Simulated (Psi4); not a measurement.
**SnN2H4 (Sn(NH2)2): TPSSh/def2-SVP (core potential)**

What is the energy change on altering one bond length of SnN2H4 (Sn(NH2)2) at TPSSh/def2-SVP (core potential)? 

The calculation is run with Psi4 1.11.

## Step 1: Starting point

SnN2H4: 7 atoms, total charge 0, spin state singlet. SMILES: `[NH2][Sn][NH2]`. The shape comes from GFN2-xTB, which is rough for such elements, and wasn't checked as a minimum. This is one conformer, not always the lowest.

Bond lengths: Sn1–N2 2.042 Å, Sn1–N5 2.042 Å, N2–H3 1.009 Å, N2–H4 1.009 Å, N5–H6 1.009 Å, N5–H7 1.009 Å. Angles: N2–Sn1–N5 94.4°, Sn1–N2–H3 126.1°, Sn1–N2–H4 126.2°, Sn1–N5–H6 126.1°, Sn1–N5–H7 126.3°, H3–N2–H4 107.7°, H6–N5–H7 107.6°.

## Step 2: Energy and forces at TPSSh/def2-SVP (core potential)

calc.inp

```
memory 1.6 GB

molecule {
  0 1
  Sn     0.006530     0.647270    -1.264570
  N      1.498510    -0.012540    -0.035880
  H      2.488560     0.042320    -0.220400
  H      1.377620    -0.461000     0.860060
  N     -1.497420     0.042250    -0.022460
  H     -2.486630     0.156170    -0.187430
  H     -1.387170    -0.414470     0.870670
  symmetry c1
  no_reorient
  no_com
}

set basis def2-SVP
set reference rks
set puream true
set e_convergence 1e-09
set d_convergence 1e-08
set scf_type pk
set dft_radial_points 99
set dft_spherical_points 590

result, w = gradient("tpssh", return_wfn=True)
```

Launch:

```
$ psi4 calc.inp calc.out -n 1
```

calc.out:

```text
[...]
    !!!  WARNING: ECP capability is in beta. Please check occupations closely.  !!!
[...]
  Running in c1 symmetry.
[...]
  Nuclear repulsion =  125.505342284395113
[...]
  Multiplicity = 1
[...]
  Nalpha       = 20
  Nbeta        = 20
[...]
    Number of basis functions: 74
[...]
   @RKS iter   1:  -325.42243723199493   -1.08028e+00   1.59955e-02 ADIIS/DIIS
[...]
   @RKS iter  11:  -326.06769680479397   -2.96723e-11   8.42393e-09 DIIS
[...]
    Orbital Energies [Eh]
    ---------------------
    Doubly Occupied:
       1A    -14.224732     2A    -14.224658     3A     -4.992700
       4A     -3.350069     5A     -3.345781     6A     -3.341630
       7A     -0.957398     8A     -0.955864     9A     -0.953205
      10A     -0.949508    11A     -0.946493    12A     -0.780409
      13A     -0.763567    14A     -0.455019    15A     -0.439607
      16A     -0.427827    17A     -0.335534    18A     -0.238119
      19A     -0.228981    20A     -0.203569
[...]
  @RKS Final Energy:  -326.06769680479397
   => Energetics <=
    Nuclear Repulsion Energy =            125.5053422843951125
    One-Electron Energy =                -778.3321385209192158
    Two-Electron Energy =                 356.9106675542790299
    DFT Exchange-Correlation Energy =     -30.1515681225488414
    Empirical Dispersion Energy =           0.0000000000000000
    VV10 Nonlocal Energy =                  0.0000000000000000
    Total Energy =                       -326.0676968047939681
[...]
 Multipole Moments:
 ------------------------------------------------------------------------------------
     Multipole            Electronic (a.u.)      Nuclear  (a.u.)        Total (a.u.)
 ------------------------------------------------------------------------------------
 L = 1.  Multiply by 2.5417464519 to convert [e a0] to [Debye]
 Dipole X            :         -0.2736557            0.2714970           -0.0021587
 Dipole Y            :        -26.2033772           26.0232862           -0.1800910
 Dipole Z            :         51.1995337          -50.8450089            0.3545248
 Magnitude           :                                                    0.3976497
[...]
  -Total Gradient:
     Atom            X                  Y                   Z
    ------   -----------------  -----------------  -----------------
       1       -0.000040335790    -0.001703380775     0.003563787554
       2        0.003581415174    -0.000394552093     0.000493590076
       3       -0.007784867559    -0.003028296303     0.006354704807
       4        0.004788891824     0.004289785433    -0.008634731607
       5       -0.002816875659    -0.000268932412     0.000618934183
       6        0.007085409770    -0.003405612548     0.006183104518
       7       -0.004813556380     0.004518693037    -0.008594022383
[...]
```

Run time: 38 s. Hardware: 1 thread of Intel Xeon at 2.60GHz (Ice Lake), shared host; peak memory 1.1 GiB.

## Step 3: The distorted shape: a single-point energy at TPSSh/def2-SVP (core potential)

h4n2sn.xyz

```xyz
7
H4N2Sn
Sn     0.024669     0.714559    -1.399002
N      1.516649     0.054749    -0.170312
H      2.506699     0.109609    -0.354832
H      1.377620    -0.461000     0.860060
N     -1.479281     0.109539    -0.156892
H     -2.468491     0.223459    -0.321862
H     -1.369031    -0.347181     0.736238
```

run_ase.py

```python
import numpy as np
from ase.calculators.psi4 import Psi4
from ase.io import read

mol = read('h4n2sn.xyz')
calc = Psi4(atoms=mol, method='tpssh', basis='def2-SVP', memory='1600MB', num_threads=1, charge=0, multiplicity=1, label='calc', reference='rks')
calc.psi4.set_options({'puream': True, 'e_convergence': 1e-09, 'd_convergence': 1e-08, 'scf_type': 'pk', 'dft_radial_points': 99, 'dft_spherical_points': 590})
mol.calc = calc

print(f'energy: {mol.get_potential_energy():.6f} eV')
```

Launch:

```
$ python run_ase.py
```

calc.dat:

```text
[...]
    !!!  WARNING: ECP capability is in beta. Please check occupations closely.  !!!
[...]
  Running in c1 symmetry.
[...]
  Nuclear repulsion =  124.809311532491805
[...]
  Multiplicity = 1
[...]
  Nalpha       = 20
  Nbeta        = 20
[...]
    Number of basis functions: 74
[...]
   @RKS iter   1:  -325.41337511864720   -1.11987e+00   1.58880e-02 DIIS/ADIIS
[...]
   @RKS iter  11:  -326.05603177422051   -3.45040e-11   9.77786e-09 DIIS
[...]
    Orbital Energies [Eh]
    ---------------------
    Doubly Occupied:
       1A    -14.236728     2A    -14.224509     3A     -4.993358
       4A     -3.350627     5A     -3.346491     6A     -3.342337
       7A     -0.957953     8A     -0.956475     9A     -0.953812
      10A     -0.950090    11A     -0.947177    12A     -0.775217
      13A     -0.750382    14A     -0.454431    15A     -0.435162
      16A     -0.409582    17A     -0.334795    18A     -0.237319
      19A     -0.229628    20A     -0.202507
[...]
  @RKS Final Energy:  -326.05603177422051
   => Energetics <=
    Nuclear Repulsion Energy =            124.8093115324918045
    One-Electron Energy =                -777.0035907204282921
    Two-Electron Energy =                 356.2387361581956498
    DFT Exchange-Correlation Energy =     -30.1004887444796942
    Empirical Dispersion Energy =           0.0000000000000000
    VV10 Nonlocal Energy =                  0.0000000000000000
    Total Energy =                       -326.0560317742205143
[...]
 Multipole Moments:
 ------------------------------------------------------------------------------------
     Multipole            Electronic (a.u.)      Nuclear  (a.u.)        Total (a.u.)
 ------------------------------------------------------------------------------------
 L = 1.  Multiply by 2.5417464519 to convert [e a0] to [Debye]
 Dipole X            :          0.1288875           -0.1469775           -0.0180900
 Dipole Y            :         12.3738513          -12.5477289           -0.1738775
 Dipole Z            :        -24.1739581           24.5171390            0.3431809
 Magnitude           :                                                    0.3851413
[...]
```

Standard output:

```text
energy: -8872.436546 eV
```

Run time: 32 s. Hardware: 1 thread of Intel Xeon at 2.60GHz (Ice Lake), shared host; peak memory 1.1 GiB.

## Step 4: Outcome

At TPSSh/def2-SVP (core potential):

| quantity | value |
| --- | --- |
| first shape: total energy | -326.06770 Eh |
| first shape: dipole moment | 1.01 D |
| first shape: HOMO energy | -5.54 eV |
| first shape: LUMO energy | -1.27 eV |
| first shape: HOMO–LUMO gap | 4.27 eV |
| first shape: largest force on an atom | 0.557 eV/Å |
| distorted shape: total energy | -326.05603 Eh |
| distorted shape: dipole moment | 0.98 D |
| distorted shape: HOMO energy | -5.51 eV |
| distorted shape: LUMO energy | -1.27 eV |
| distorted shape: HOMO–LUMO gap | 4.24 eV |
| energy change with the N2–H4 bond stretched from 1.009 to 1.161 Å | 0.317 eV |

**Reading.** With the N2–H4 bond stretched from 1.009 to 1.161 Å the energy rises by 0.32 eV (7.3 kcal/mol). The first shape isn't relaxed at this level, so the change isn't measured from a minimum. The largest force (first shape) is 0.56 eV/Å: the shape isn't a stationary point for this species at this level.
